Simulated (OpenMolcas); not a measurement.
# Ir⁵⁺ among point charges: CASSCF and CASPT2 levels and susceptibility, part 2 of 2

Aim: the splitting of the states of Ir⁵⁺ in the field of 4 point charges, its lowest levels with spin-orbit coupling and its magnetic susceptibility.

OpenMolcas 26.06; ANO-RCC-VDZP, DKH2, active space 4 electrons in 5 orbitals (5d), orbitals: per spin and parity. Surroundings: 4 point charges of -1 e arranged as a tetrahedron (Td), 1.86 Å from the ion.

### Step 7. CASPT2: IPEA 0.25, imaginary shift 0.1 (closed shells correlated: 4f 5s 5p)

File a.inp:

```
>>> COPY JOB001 $Project.JobIph
&CASPT2
Multistate=5 1 2 3 4 5
NoMult
Frozen=23
IPEA=0.25
Imaginary=0.1
MaxIter=60
WThr=0.0 0.3 0.05
PrWF=0.5
NoMix
>>> COPY JOB002 $Project.JobIph
&CASPT2
Multistate=45 1 2 3 4 5 6 7 8 9 10 11 12 13 14 15 16 17 18 19 20 21 22
23 24 25 26 27 28 29 30 31 32 33 34 35 36 37 38 39 40 41 42 43 44 45
NoMult
Frozen=23
IPEA=0.25
Imaginary=0.1
MaxIter=60
WThr=0.0 0.3 0.05
PrWF=0.5
NoMix
>>> COPY JOB003 $Project.JobIph
&CASPT2
Multistate=50 1 2 3 4 5 6 7 8 9 10 11 12 13 14 15 16 17 18 19 20 21 22
23 24 25 26 27 28 29 30 31 32 33 34 35 36 37 38 39 40 41 42 43 44 45 46
47 48 49 50
NoMult
Frozen=23
IPEA=0.25
Imaginary=0.1
MaxIter=60
WThr=0.0 0.3 0.05
PrWF=0.5
NoMix
```

What it wrote:

```text
Orbital specifications:
      -----------------------

      Symmetry species                           1
                                                 a
      Frozen orbitals                           23
      Inactive orbitals                         11
      Active orbitals                            5
      Secondary orbitals                        20
      Deleted orbitals                           0
      Number of basis functions                 59
Type of calculation                        SS-CASPT2
      Fock operator                              state-specific
      IPEA shift                                 0.25
      Real shift                                 0.00
      Imaginary shift                            0.10
      The input orbitals will be transformed to quasi-canonical
Reference energy:      -17810.8654821752
      E2 (Non-variational):      -0.2121037822
      Shift correction:          -0.0000721421
      E2 (Variational):          -0.2121759243
      Total energy:          -17811.0776580994
      Residual norm:              0.0000000222
      Reference weight:           0.96405
      Contributions to the CASPT2 correlation energy
      Active & Virtual Only:         -0.0215256379
      One Inactive Excited:          -0.0889289462
      Two Inactive Excited:          -0.1016491981
Reference energy:      -17810.8654821752
      E2 (Non-variational):      -0.2118543148
      Shift correction:          -0.0000716805
      E2 (Variational):          -0.2119259954
      Total energy:          -17811.0774081705
      Residual norm:              0.0000009820
      Reference weight:           0.96416
      Contributions to the CASPT2 correlation energy
      Active & Virtual Only:         -0.0214860111
      One Inactive Excited:          -0.0887297105
      Two Inactive Excited:          -0.1016385932
::    CASPT2 Root  1     Total energy: -17811.07765810
::    CASPT2 Root  2     Total energy: -17811.07740817
::    CASPT2 Root  3     Total energy: -17811.07769123
::    CASPT2 Root  4     Total energy: -17811.06602879
::    CASPT2 Root  5     Total energy: -17811.06607837
Orbital specifications:
      -----------------------

      Symmetry species                           1
                                                 a
      Frozen orbitals                           23
      Inactive orbitals                         11
      Active orbitals                            5
      Secondary orbitals                        20
      Deleted orbitals                           0
      Number of basis functions                 59
Type of calculation                        SS-CASPT2
      Fock operator                              state-specific
      IPEA shift                                 0.25
      Real shift                                 0.00
      Imaginary shift                            0.10
      The input orbitals will be transformed to quasi-canonical
Reference energy:      -17810.7818397240
      E2 (Non-variational):      -0.2143735846
      Shift correction:          -0.0000796548
      E2 (Variational):          -0.2144532394
      Total energy:          -17810.9962929634
      Residual norm:              0.0000004060
      Reference weight:           0.96321
      Contributions to the CASPT2 correlation energy
      Active & Virtual Only:         -0.0225270905
      One Inactive Excited:          -0.0903796713
      Two Inactive Excited:          -0.1014668229
Reference energy:      -17810.7818397240
      E2 (Non-variational):      -0.2142622037
      Shift correction:          -0.0000791901
      E2 (Variational):          -0.2143413937
      Total energy:          -17810.9961811178
      Residual norm:              0.0000004027
      Reference weight:           0.96327
      Contributions to the CASPT2 correlation energy
      Active & Virtual Only:         -0.0224764365
      One Inactive Excited:          -0.0903310656
      Two Inactive Excited:          -0.1014547016
::    CASPT2 Root  1     Total energy: -17810.99629296
::    CASPT2 Root  2     Total energy: -17810.99618112
::    CASPT2 Root  3     Total energy: -17810.99618682
::    CASPT2 Root  4     Total energy: -17810.99130582
::    CASPT2 Root  5     Total energy: -17810.99139502
::    CASPT2 Root  6     Total energy: -17810.99173467
::    CASPT2 Root  7     Total energy: -17810.98866213
::    CASPT2 Root  8     Total energy: -17810.98871477
::    CASPT2 Root  9     Total energy: -17810.98870760
::    CASPT2 Root 10     Total energy: -17810.98347135
::    CASPT2 Root 11     Total energy: -17810.98379511
::    CASPT2 Root 12     Total energy: -17810.98394102
::    CASPT2 Root 13     Total energy: -17810.98401116
::    CASPT2 Root 14     Total energy: -17810.98405853
::    CASPT2 Root 15     Total energy: -17810.98049481
::    CASPT2 Root 16     Total energy: -17810.98045555
::    CASPT2 Root 17     Total energy: -17810.98049444
::    CASPT2 Root 18     Total energy: -17810.97458088
::    CASPT2 Root 19     Total energy: -17810.97493469
::    CASPT2 Root 20     Total energy: -17810.97464634
::    CASPT2 Root 21     Total energy: -17810.97510475
::    CASPT2 Root 22     Total energy: -17810.97388344
::    CASPT2 Root 23     Total energy: -17810.97391571
::    CASPT2 Root 24     Total energy: -17810.97385038
::    CASPT2 Root 25     Total energy: -17810.96864101
::    CASPT2 Root 26     Total energy: -17810.96865670
::    CASPT2 Root 27     Total energy: -17810.96313970
::    CASPT2 Root 28     Total energy: -17810.96127458
::    CASPT2 Root 29     Total energy: -17810.96127525
::    CASPT2 Root 30     Total energy: -17810.96126684
Orbital specifications:
      -----------------------

      Symmetry species                           1
                                                 a
      Frozen orbitals                           23
      Inactive orbitals                         11
      Active orbitals                            5
      Secondary orbitals                        20
      Deleted orbitals                           0
      Number of basis functions                 59
Type of calculation                        SS-CASPT2
      Fock operator                              state-specific
      IPEA shift                                 0.25
      Real shift                                 0.00
      Imaginary shift                            0.10
      The input orbitals will be transformed to quasi-canonical
Reference energy:      -17810.7466789512
      E2 (Non-variational):      -0.2137965586
      Shift correction:          -0.0000703899
      E2 (Variational):          -0.2138669485
      Total energy:          -17810.9605458997
      Residual norm:              0.0000001557
      Reference weight:           0.96437
      Contributions to the CASPT2 correlation energy
      Active & Virtual Only:         -0.0220772008
      One Inactive Excited:          -0.0900591474
      Two Inactive Excited:          -0.1016602105
Reference energy:      -17810.7398904170
      E2 (Non-variational):      -0.2156039064
      Shift correction:          -0.0000744426
      E2 (Variational):          -0.2156783490
      Total energy:          -17810.9555687660
      Residual norm:              0.0000002567
      Reference weight:           0.96336
      Contributions to the CASPT2 correlation energy
      Active & Virtual Only:         -0.0215476456
      One Inactive Excited:          -0.0935951153
      Two Inactive Excited:          -0.1004611456
::    CASPT2 Root  1     Total energy: -17810.96054590
::    CASPT2 Root  2     Total energy: -17810.95556877
::    CASPT2 Root  3     Total energy: -17810.95622036
::    CASPT2 Root  4     Total energy: -17810.95562495
::    CASPT2 Root  5     Total energy: -17810.94915321
::    CASPT2 Root  6     Total energy: -17810.94917661
::    CASPT2 Root  7     Total energy: -17810.94915999
::    CASPT2 Root  8     Total energy: -17810.94506376
::    CASPT2 Root  9     Total energy: -17810.94543917
::    CASPT2 Root 10     Total energy: -17810.94038454
::    CASPT2 Root 11     Total energy: -17810.94469167
::    CASPT2 Root 12     Total energy: -17810.94019780
::    CASPT2 Root 13     Total energy: -17810.94018516
::    CASPT2 Root 14     Total energy: -17810.94027169
::    CASPT2 Root 15     Total energy: -17810.94200399
::    CASPT2 Root 16     Total energy: -17810.94214574
::    CASPT2 Root 17     Total energy: -17810.94203220
::    CASPT2 Root 18     Total energy: -17810.93573086
::    CASPT2 Root 19     Total energy: -17810.93552931
::    CASPT2 Root 20     Total energy: -17810.93250399
::    CASPT2 Root 21     Total energy: -17810.93235600
::    CASPT2 Root 22     Total energy: -17810.93233746
::    CASPT2 Root 23     Total energy: -17810.92488483
::    CASPT2 Root 24     Total energy: -17810.92149053
::    CASPT2 Root 25     Total energy: -17810.92127544
::    CASPT2 Root 26     Total energy: -17810.92133522
::    CASPT2 Root 27     Total energy: -17810.90863329
::    CASPT2 Root 28     Total energy: -17810.90858851
::    CASPT2 Root 29     Total energy: -17810.89560151
::    CASPT2 Root 30     Total energy: -17810.89267394
```

This run: 21 s of run time, 1 thread, shared host.

SS-CASPT2: lowest energy less the reference's lowest, -0.2121 hartree; reference weights 0.954 to 0.964.

States without spin-orbit coupling:

| state | degeneracy | E (cm-1) | free-ion L (%) |
| --- | --- | --- | --- |
| 5T2 | 3 | 0 | D (100) |
| 5E | 2 | 2531 | D (100) |
| 3T1 | 3 | 17858 | H (80) |
| 3T2 | 3 | 18898 | H (91) |
| 3T1 | 3 | 19509 | H (73) |
| 3T1 | 3 | 20539 | P (68) |
| 3E | 2 | 20620 | H (96) |
| 3T2 | 3 | 21312 | G (51) |
| 3A2 | 1 | 22492 | F (100) |
| 3T1 | 3 | 22576 | F (50) |
| 3T2 | 3 | 22760 | F (50) |
| 3E | 2 | 23909 | G (95) |
| 3A1 | 1 | 25118 | G (100) |
| 3T1 | 3 | 25528 | G (67) |
| 1A1 | 1 | 25687 | I (59) |
| 1T1 | 3 | 26728 | I (76) |
| 1T2 | 3 | 28185 | I (97) |
| 3T2 | 3 | 28261 | D (98) |
| 1E | 2 | 29044 | I (50) |
| 1A1 | 1 | 29167 | G (52) |
| 1T1 | 3 | 29744 | G (76) |
| 3E | 2 | 29756 | D (98) |
| 1A2 | 1 | 30112 | I (99) |
| 1T2 | 3 | 30149 | I (90) |

With spin-orbit coupling:

```json
{"E (cm-1)": "0", "Degeneracy": "1", "Label": "A1", "2S+1": "5"}
{"E (cm-1)": "5880", "Degeneracy": "3", "Label": "T1", "2S+1": "5"}
{"E (cm-1)": "10430", "Degeneracy": "3", "Label": "T2", "2S+1": "5"}
{"E (cm-1)": "11200", "Degeneracy": "2", "Label": "E", "2S+1": "5"}
{"E (cm-1)": "13970", "Degeneracy": "3", "Label": "T1", "2S+1": "5"}
{"E (cm-1)": "14720", "Degeneracy": "3", "Label": "T2", "2S+1": "5"}
{"E (cm-1)": "15820", "Degeneracy": "1", "Label": "A2", "2S+1": "5"}
{"E (cm-1)": "16980", "Degeneracy": "3", "Label": "T2", "2S+1": "5"}
{"E (cm-1)": "17070", "Degeneracy": "2", "Label": "E", "2S+1": "5"}
{"E (cm-1)": "17230", "Degeneracy": "3", "Label": "T1", "2S+1": "5"}
{"E (cm-1)": "17280", "Degeneracy": "1", "Label": "A1", "2S+1": "5"}
{"E (cm-1)": "23120", "Degeneracy": "1", "Label": "A1", "2S+1": "3"}
{"E (cm-1)": "25790", "Degeneracy": "3", "Label": "T1", "2S+1": "3"}
{"E (cm-1)": "25820", "Degeneracy": "2", "Label": "E", "2S+1": "3"}
{"E (cm-1)": "26280", "Degeneracy": "3", "Label": "T2", "2S+1": "3"}
{"E (cm-1)": "26400", "Degeneracy": "1", "Label": "A1", "2S+1": "3"}
{"E (cm-1)": "28890", "Degeneracy": "1", "Label": "A2", "2S+1": "3"}
{"E (cm-1)": "30110", "Degeneracy": "3", "Label": "T2", "2S+1": "3"}
{"E (cm-1)": "30610", "Degeneracy": "3", "Label": "T1", "2S+1": "3"}
{"E (cm-1)": "31200", "Degeneracy": "3", "Label": "T2", "2S+1": "3"}
{"E (cm-1)": "31420", "Degeneracy": "2", "Label": "E", "2S+1": "3"}
{"E (cm-1)": "31670", "Degeneracy": "3", "Label": "T1", "2S+1": "3"}
{"E (cm-1)": "32580", "Degeneracy": "3", "Label": "T2", "2S+1": "3"}
{"E (cm-1)": "32660", "Degeneracy": "3", "Label": "T1", "2S+1": "3"}
```

Powder χT (cm³ K/mol): 0.00 at 2 K, 0.00 at 5 K, 0.00 at 10 K, 0.00 at 20 K, 0.01 at 50 K, 0.01 at 100 K, 0.02 at 150 K, 0.03 at 200 K, 0.03 at 250 K, 0.04 at 300 K.

### Step 8. The methods side by side

A. CASSCF
B. SS-CASPT2, IPEA 0.25, imaginary shift 0.1 (closed shells correlated: 4f 5s 5p)

| method | ground state | first state of that spin (cm-1) | first gap with spin-orbit (cm-1) | χT at 300 K |
| --- | --- | --- | --- | --- |
| A | 5T2 | 5E 2335 | 5458.8 | 0.05 |
| B | 5T2 | 5E 2531 | 5876.8 | 0.04 |

### Step 9. Results

This closing draws on all 2 parts.

| quantity | value |
| --- | --- |
| method | SS-CASPT2, IPEA 0.25, imaginary shift 0.1 (closed shells correlated: 4f 5s 5p) |
| spin-free ground state | 5T2, 3-fold in its orbital part |
| first state of the same spin within the active space | 5E at 2530 cm⁻¹ |
| lowest level | 1-fold A1 |
| next level | 5876.8 cm⁻¹ |
| χT at 300 K | 0.04 cm³ K/mol |
| effective moment at 300 K | 0.57 μB |

Cost by method:

| method | time of its own steps | time with the reference |
| --- | --- | --- |
| A. CASSCF | 26 s | 26 s |
| B. SS-CASPT2, IPEA 0.25, imaginary shift 0.1, +4f 5s 5p | 21 s | 48 s |

Times are of one thread on a shared host.

In words: The spin-free ground state (5T2) comes to 100 % from free-ion D terms and keeps the highest spin of the shell. χT at 300 K is 0.04, against 3.01 cm³ K/mol for the spin alone, so spin-orbit coupling lowers it. An active space of the d shell alone favours high spin; real ions in strong fields can be low spin. CASPT2 does not keep the components of a term degenerate, and the means are used. The field of point charges can differ much from that of real complexes. Point charges carry no covalency, so the field is a model and not that of real ligands.

Run times: of two timed runs behind this, the shorter took 21 s of wall time and the longer 26 s, on one thread (processor not recorded). Launch command: `OMP_NUM_THREADS=1 MOLCAS_MEM=1689 MOLCAS_PROJECT=a pymolcas a.inp > a.log`.
